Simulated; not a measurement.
# A two-dimensional sheet of InPF₂ of the chair type: a line through an energy map

How does the energy of a two-dimensional sheet of InPF₂ of the chair type (4 atoms in the cell) vary with lattice constant a of the sheet (both vectors scaled alike), at thickness: height of F3 above F4, all heights scaled alike = 4.654 Å?

Computed with an electronic-structure code (DFT PBE+D3(BJ), scalar-relativistic, plane waves, PAW, unless a step's input says otherwise).

18 further runs of the same task are left out: 18 set aside as unsound or not needed.

### 1 The system as given

It takes space group P3m1 (No. 156, trigonal). Conventional cell: a = 4.081 Å, b = 4.081 Å, c = 32.000 Å, α = 90.00°, β = 90.00°, γ = 120.00°. Around In (site symmetry 3m) lie 1 F at 2.11 Å and 3 P at 2.48 Å. P (site symmetry 3m) is surrounded by 1 F at 1.76 Å and 3 In at 2.48 Å. F (site symmetry 3m) has 1 In at 2.11 Å as nearest neighbours. F (site symmetry 3m) is surrounded by 1 P at 1.76 Å.

As a file:

```
In P F
1.0
     4.08100    0.00000    0.00000
    -2.04050    3.53425    0.00000
     0.00000    0.00000   32.00000
In P F
1 1 2
Direct
  0.33333 0.66667 0.51204
  0.66667 0.33333 0.48760
  0.33333 0.66667 0.57798
  0.66667 0.33333 0.43254
```

This is the geometry of the first run shown, built on a cell relaxed beforehand with the same method.

### 2 Plan of the line

Atoms count from 1 in the order of the input.

The lattice constant and the thickness of a sheet are varied, nothing relaxed.

First coordinate, lattice constant a of the sheet (both vectors scaled alike): 7 values from 4.081 to 4.602 Å. Second coordinate, thickness: height of F3 above F4, all heights scaled alike: 7 values from 3.980 to 4.654 Å.

Nothing else is relaxed. Points are written as (first, second).

### 3 The run at (4.081 Å, 4.654 Å)

Along c the cell is not periodic, so the sheet has no images above or below.

input.yaml

```yaml
crystal:
  lattice:
    - [4.081, 0.0, 0.0]
    - [-2.0405, 3.5342496728, 0.0]
    - [0.0, 0.0, 32.0]
  atoms:
    - { symbol: In, position: [0.3333333333, 0.6666666667, 0.5120360682] }
    - { symbol: P, position: [0.6666666667, 0.3333333333, 0.4875967259] }
    - { symbol: F, position: [0.3333333333, 0.6666666667, 0.5779768296] }
    - { symbol: F, position: [0.6666666667, 0.3333333333, 0.4325393296] }
  periodic: [true, true, false]
basis:
  ecutwfc: 420
kpoints:
  mp_grid: { grid: [9, 9, 1] }
hamiltonian:
  xc: pbe
  dispersion: d3bj
scf:
  occupations: { method: gaussian, width: 0.02 }
output:
  forces: true
  stress: true
  eigenvalues: true
```

Run with:

```
dft run input.yaml --threads 1 --pin off --max-ram 3072MiB --backend cpu --events-out ev --progress --plain --runs-dir out
```

Log (excerpt; [...] marks lines left out):

```text
Warning: crystal.periodic: the lattice vector that does not repeat stood 0.000° off the slab's normal, 32.000 Å along it as the deck builds it. The run solves the slab on a vector along the normal, 33.108 Å long, with every atom where it was (on the deck's vector they left 27.35 Å outside [...]
Warning: RAYON_NUM_THREADS=1 ignored (pool sized by the plan → 1); use --threads N
[...]
Pseudopotentials: kind: paw
Pseudopotential: In, paw, valence charge 13, recommended cutoff 420 eV (normal), In.paw
Pseudopotential: P, paw, valence charge 5, recommended cutoff 420 eV (normal), P.paw
Pseudopotential: F, paw, valence charge 7, recommended cutoff 420 eV (normal), F.paw
Functional definition: PBE
[...]
Crystal: 4 atoms, lattice volume = 477.526 Å³
Basis set: ecut = 420 eV, 9279 PW (Γ), exchange–correlation on 60×60×450 points (8 copies of the dense FFT grid, shifted against one another)
Bands: 20, of which v1, the nominal top of the filled ones, is band 16 counted from 1 (15 counted from 0)
Symmetry: 6 space group operations
Space group: P3m1 (ITA 156), of the structure as read, at distance tolerance 7.8e-5 Å
k-points: 12 of 81 (time reversal used)
[...]
SCF iter   1: F=—  HF=-7969.719595 eV  |F-HF|=—  |Δ(HF+E_count)|=         —  Δρ=4.59e-3  dr2=1.37e-1  ethr=1.77e-3  ⟨swp⟩=13.2  Hψ=1958  notcnv=0
[...]
SCF iter   8: F=-7969.700377 eV  HF=-7969.700377 eV  |F-HF|=1.69e-7  |Δ(HF+E_count)|=   5.53e-7  Δρ=5.49e-6  dr2=8.09e-8  ethr=3.13e-10  ⟨swp⟩=9.8  Hψ=1705  notcnv=0
[...]
SCF converged after 8 iterations
Free energy (F): -7969.700377 eV
[...]
E sigma→0 (E₀):  -7969.700377 eV
Fermi energy:    -7.668990 eV
[...]
--- Forces (eV/Å), atoms counted from 1 ---
  atom   1  In     0.00000000     0.00000000     2.33671014
  atom   2  P     -0.00000000    -0.00000000    -2.58729286
  atom   3  F     -0.00000000     0.00000000    -2.26274612
  atom   4  F      0.00000000     0.00000000     2.51340702
[...]
--- 2D stress c σ (N/m, compression-positive) ---
        3.829359       0.000000       0.000000
        0.000000       3.829359       0.000000
        0.000000       0.000000       0.000000
  P = ½ c Tr σ = 3.8294 N/m
--- Band table (eV; the first three rows and the last of 12) ---
  k-point 0: bands = ["-31.8836", "-28.2131", "-22.1380", "-22.1380", "-21.9862", "-21.8821", "-21.8821", "-19.1845", "-14.4944", "-12.6722", "-12.6722", "-10.6036", "-9.2089", "-9.2089", "-8.2770", "-8.2770", "-7.0612", "-6.1931", "-3.0667", "-3.0667"]
[...]
```

Wall time 12 s (1 thread of AMD EPYC 7R43 (Zen 3), shared host); peak memory 0.58 GiB.

From the log: gap on the mesh 1.22 eV; ionisation potential 9.70 eV (top face), 6.85 eV (bottom face); electron affinity 8.49 eV (top face), 5.64 eV (bottom face).

### 4 The run at (4.168 Å, 4.654 Å)

Changes to input.yaml since step 3:

```diff
@@ -2,4 +2,4 @@
   lattice:
-    - [4.081, 0.0, 0.0]
-    - [-2.0405, 3.5342496728, 0.0]
+    - [4.168, 0.0, 0.0]
+    - [-2.084, 3.609593883, 0.0]
     - [0.0, 0.0, 32.0]
```

Run with:

```
dft run input.yaml --threads 1 --pin off --max-ram 3072MiB --backend cpu --events-out ev --progress --plain --runs-dir out
```

Log (excerpt; [...] marks lines left out):

```text
Warning: crystal.periodic: the lattice vector that does not repeat stood 0.000° off the slab's normal, 32.000 Å along it as the deck builds it. The run solves the slab on a vector along the normal, 33.108 Å long, with every atom where it was (on the deck's vector they left 27.35 Å outside [...]
Warning: RAYON_NUM_THREADS=1 ignored (pool sized by the plan → 1); use --threads N
[...]
Pseudopotentials: kind: paw
Pseudopotential: In, paw, valence charge 13, recommended cutoff 420 eV (normal), In.paw
Pseudopotential: P, paw, valence charge 5, recommended cutoff 420 eV (normal), P.paw
Pseudopotential: F, paw, valence charge 7, recommended cutoff 420 eV (normal), F.paw
Functional definition: PBE
[...]
Crystal: 4 atoms, lattice volume = 498.103 Å³
Basis set: ecut = 420 eV, 9597 PW (Γ), exchange–correlation on 60×60×450 points (8 copies of the dense FFT grid, shifted against one another)
Bands: 20, of which v1, the nominal top of the filled ones, is band 16 counted from 1 (15 counted from 0)
Symmetry: 6 space group operations
Space group: P3m1 (ITA 156), of the structure as read, at distance tolerance 7.9e-5 Å
k-points: 12 of 81 (time reversal used)
[...]
SCF iter   1: F=—  HF=-7969.847392 eV  |F-HF|=—  |Δ(HF+E_count)|=         —  Δρ=5.28e-3  dr2=2.12e-1  ethr=1.77e-3  ⟨swp⟩=12.7  Hψ=1925  notcnv=0
[...]
SCF iter   9: F=-7969.815360 eV  HF=-7969.815360 eV  |F-HF|=2.59e-8  |Δ(HF+E_count)|=   1.28e-7  Δρ=2.92e-6  dr2=3.40e-8  ethr=3.13e-10  ⟨swp⟩=10.1  Hψ=1379  notcnv=0
[...]
SCF converged after 9 iterations
Free energy (F): -7969.815360 eV
[...]
E sigma→0 (E₀):  -7969.815360 eV
Fermi energy:    -7.600976 eV
[...]
--- Forces (eV/Å), atoms counted from 1 ---
  atom   1  In     0.00000000    -0.00000000     2.07459904
  atom   2  P     -0.00000000     0.00000000    -2.33675025
  atom   3  F     -0.00000000    -0.00000000    -2.25397042
  atom   4  F      0.00000000     0.00000000     2.51613251
[...]
--- 2D stress c σ (N/m, compression-positive) ---
        2.170056      -0.000000       0.000000
        0.000000       2.170056       0.000000
        0.000000       0.000000       0.000000
  P = ½ c Tr σ = 2.1701 N/m
--- Band table (eV; the first three rows and the last of 12) ---
[... band rows left out ...]
[...]
```

Run time: 12 s. Hardware: 1 thread of AMD EPYC 7R43 (Zen 3), shared host; peak memory 0.62 GiB.

This gives gap on the mesh 1.35 eV; ionisation potential 9.67 eV (top face), 6.88 eV (bottom face); electron affinity 8.33 eV (top face), 5.53 eV (bottom face).

### 5 Grid point (4.254 Å, 4.654 Å)

Changes to input.yaml since step 4:

```diff
@@ -2,4 +2,4 @@
   lattice:
-    - [4.168, 0.0, 0.0]
-    - [-2.084, 3.609593883, 0.0]
+    - [4.254, 0.0, 0.0]
+    - [-2.127, 3.6840720677, 0.0]
     - [0.0, 0.0, 32.0]
```

Run with:

```
dft run input.yaml --threads 1 --pin off --max-ram 3072MiB --backend cpu --events-out ev --progress --plain --runs-dir out
```

Log (excerpt; [...] marks lines left out):

```text
[...]
SCF converged after 9 iterations
Free energy (F): -7969.873644 eV
[...]
E sigma→0 (E₀):  -7969.873644 eV
Fermi energy:    -7.576063 eV
[...]
--- Forces (eV/Å), atoms counted from 1 ---
  atom   1  In    -0.00000000    -0.00000000     1.86732608
  atom   2  P      0.00000000     0.00000000    -2.14637513
  atom   3  F      0.00000000    -0.00000000    -2.24114027
  atom   4  F     -0.00000000    -0.00000000     2.52013972
[...]
--- 2D stress c σ (N/m, compression-positive) ---
        0.862149       0.000000       0.000000
        0.000000       0.862149       0.000000
        0.000000       0.000000       0.000000
  P = ½ c Tr σ = 0.8621 N/m
--- Band table (eV; the first three rows and the last of 12) ---
  k-point 0: bands = ["-31.7297", "-28.1129", "-21.9200", "-21.9200", "-21.7540", "-21.7214", "-21.7214", "-18.7202", "-14.2379", "-12.5639", "-12.5639", "-10.5118", "-9.1555", "-9.1555", "-8.2566", "-8.2566", "-6.8957", "-6.5323", "-3.1557", "-3.1557"]
[...]
```

Wall time 14 s (1 thread of AMD EPYC 7R43 (Zen 3), shared host); peak memory 0.61 GiB.

Read from this run: gap on the mesh 1.36 eV; ionisation potential 9.63 eV (top face), 6.89 eV (bottom face); electron affinity 8.27 eV (top face), 5.53 eV (bottom face).

### 6 Changed: mp_grid.grid [4, 4, 1], mp_grid.shift [0.5, 0.5, 0.0]

Changes to input.yaml since step 5:

```diff
@@ -14,3 +14,3 @@
 kpoints:
-  mp_grid: { grid: [9, 9, 1] }
+  mp_grid: { grid: [4, 4, 1], shift: [0.5, 0.5, 0.0] }
 hamiltonian:
@@ -22,3 +22,3 @@
   forces: true
+  eigenvalues: true
   stress: true
-  eigenvalues: true
```

Run with:

```
dft run input.yaml --threads 1 --pin off --max-ram 3072MiB --backend cpu --events-out ev --progress --plain --runs-dir out
```

Log (excerpt; [...] marks lines left out):

```text
Warning: crystal.periodic: the lattice vector that does not repeat stood 0.000° off the slab's normal, 32.000 Å along it as the deck builds it. The run solves the slab on a vector along the normal, 33.108 Å long, with every atom where it was (on the deck's vector they left 27.35 Å outside [...]
Warning: crystal.symmetry: narrowed to the stabiliser of the k-point mesh — unitary ops 6 → 2; excluded 4 operations that carry a point of the 4×4×1 mesh (shift [0.5, 0.5, 0]) off the mesh (the run samples exactly the mesh kpoints.mp_grid names, as under crystal.symmetry.detect: false, [...]
Warning: RAYON_NUM_THREADS=1 ignored (pool sized by the plan → 1); use --threads N
[...]
Pseudopotentials: kind: paw
Pseudopotential: In, paw, valence charge 13, recommended cutoff 420 eV (normal), In.paw
Pseudopotential: P, paw, valence charge 5, recommended cutoff 420 eV (normal), P.paw
Pseudopotential: F, paw, valence charge 7, recommended cutoff 420 eV (normal), F.paw
Functional definition: PBE
[...]
Crystal: 4 atoms, lattice volume = 518.870 Å³
Basis set: ecut = 420 eV, 10101 PW (Γ), exchange–correlation on 60×60×450 points (8 copies of the dense FFT grid, shifted against one another)
Bands: 20, of which v1, the nominal top of the filled ones, is band 16 counted from 1 (15 counted from 0)
Symmetry: 2 space group operations
k-points: 6 of 16 (time reversal used)
[...]
SCF iter   1: F=—  HF=-7969.927633 eV  |F-HF|=—  |Δ(HF+E_count)|=         —  Δρ=5.27e-3  dr2=2.52e-1  ethr=1.77e-3  ⟨swp⟩=11.8  Hψ=940  notcnv=0
[...]
SCF iter   9: F=-7969.888635 eV  HF=-7969.888635 eV  |F-HF|=1.38e-8  |Δ(HF+E_count)|=   3.44e-7  Δρ=5.18e-6  dr2=8.90e-8  ethr=3.13e-10  ⟨swp⟩=11.5  Hψ=763  notcnv=0
[...]
SCF converged after 9 iterations
Free energy (F): -7969.888635 eV
[...]
E sigma→0 (E₀):  -7969.888635 eV
Fermi energy:    -7.472143 eV
[...]
--- Forces (eV/Å), atoms counted from 1 ---
  atom   1  In     0.01085432    -0.00626674     1.86826241
  atom   2  P     -0.00942504     0.00544155    -2.15430955
  atom   3  F     -0.00524597     0.00302876    -2.24042357
  atom   4  F      0.00381607    -0.00220321     2.52645268
[...]
--- 2D stress c σ (N/m, compression-positive) ---
        0.795509       0.092647       0.000000
        0.092647       0.902488       0.000000
        0.000000       0.000000       0.000000
  P = ½ c Tr σ = 0.8490 N/m
--- Band table (eV; the first three rows and the last of 6) ---
[... band rows left out ...]
[...]
```

It took 5.8 s on 1 thread of AMD EPYC 7R43 (Zen 3), shared host; peak memory 0.58 GiB.

| run | ending | energy change | gap (eV) | force (eV/Å) | cycles | time |
| --- | --- | --- | --- | --- | --- | --- |
| step 5 | converged | 0 | 1.36 | 2.52 | 9 | 14 s |
| variant | converged | -3.7 meV/atom | 1.86 | 2.53 | 9 | 5.8 s |

Changing the k-point mesh moves the energy by -3.7 meV/atom, and the gap on the mesh goes from 1.36 to 1.86 eV. The energy is not variational in the mesh, so the sign tells nothing. A gap read on a mesh depends on which points the mesh holds, and a coarse mesh shifts the density too. Cost: 5.8 s against 14 s. The variant is not converged in its settings.

### 7 The run at (4.428 Å, 4.654 Å)

Changes to input.yaml since step 5:

```diff
@@ -2,4 +2,4 @@
   lattice:
-    - [4.254, 0.0, 0.0]
-    - [-2.127, 3.6840720677, 0.0]
+    - [4.428, 0.0, 0.0]
+    - [-2.214, 3.834760488, 0.0]
     - [0.0, 0.0, 32.0]
```

Run with:

```
dft run input.yaml --threads 1 --pin off --max-ram 3072MiB --backend cpu --events-out ev --progress --plain --runs-dir out
```

Log (excerpt; [...] marks lines left out):

```text
[...]
SCF converged after 9 iterations
Free energy (F): -7969.861403 eV
[...]
E sigma→0 (E₀):  -7969.861403 eV
Fermi energy:    -7.686130 eV
[...]
--- Forces (eV/Å), atoms counted from 1 ---
  atom   1  In     0.00000000    -0.00000000     1.56765077
  atom   2  P     -0.00000000     0.00000000    -1.89624459
  atom   3  F     -0.00000000    -0.00000000    -2.20356863
  atom   4  F      0.00000000    -0.00000000     2.53212376
[...]
--- 2D stress c σ (N/m, compression-positive) ---
       -0.998497       0.000000       0.000000
        0.000000      -0.998497       0.000000
        0.000000       0.000000       0.000000
  P = ½ c Tr σ = -0.9985 N/m
--- Band table (eV; the first three rows and the last of 12) ---
  k-point 0: bands = ["-31.5738", "-28.0337", "-21.7376", "-21.7376", "-21.5783", "-21.5783", "-21.5656", "-18.2960", "-13.9739", "-12.4408", "-12.4408", "-10.4676", "-9.1050", "-9.1050", "-8.1809", "-8.1809", "-7.1917", "-6.3132", "-3.2050", "-3.2050"]
[...]
```

Run time: 16 s. Hardware: 1 thread of AMD EPYC 7R43 (Zen 3), shared host; peak memory 0.65 GiB.

From the log: gap on the mesh 0.99 eV; ionisation potential 9.48 eV (top face), 6.88 eV (bottom face); electron affinity 8.49 eV (top face), 5.89 eV (bottom face).

[end of part 1 of 2]
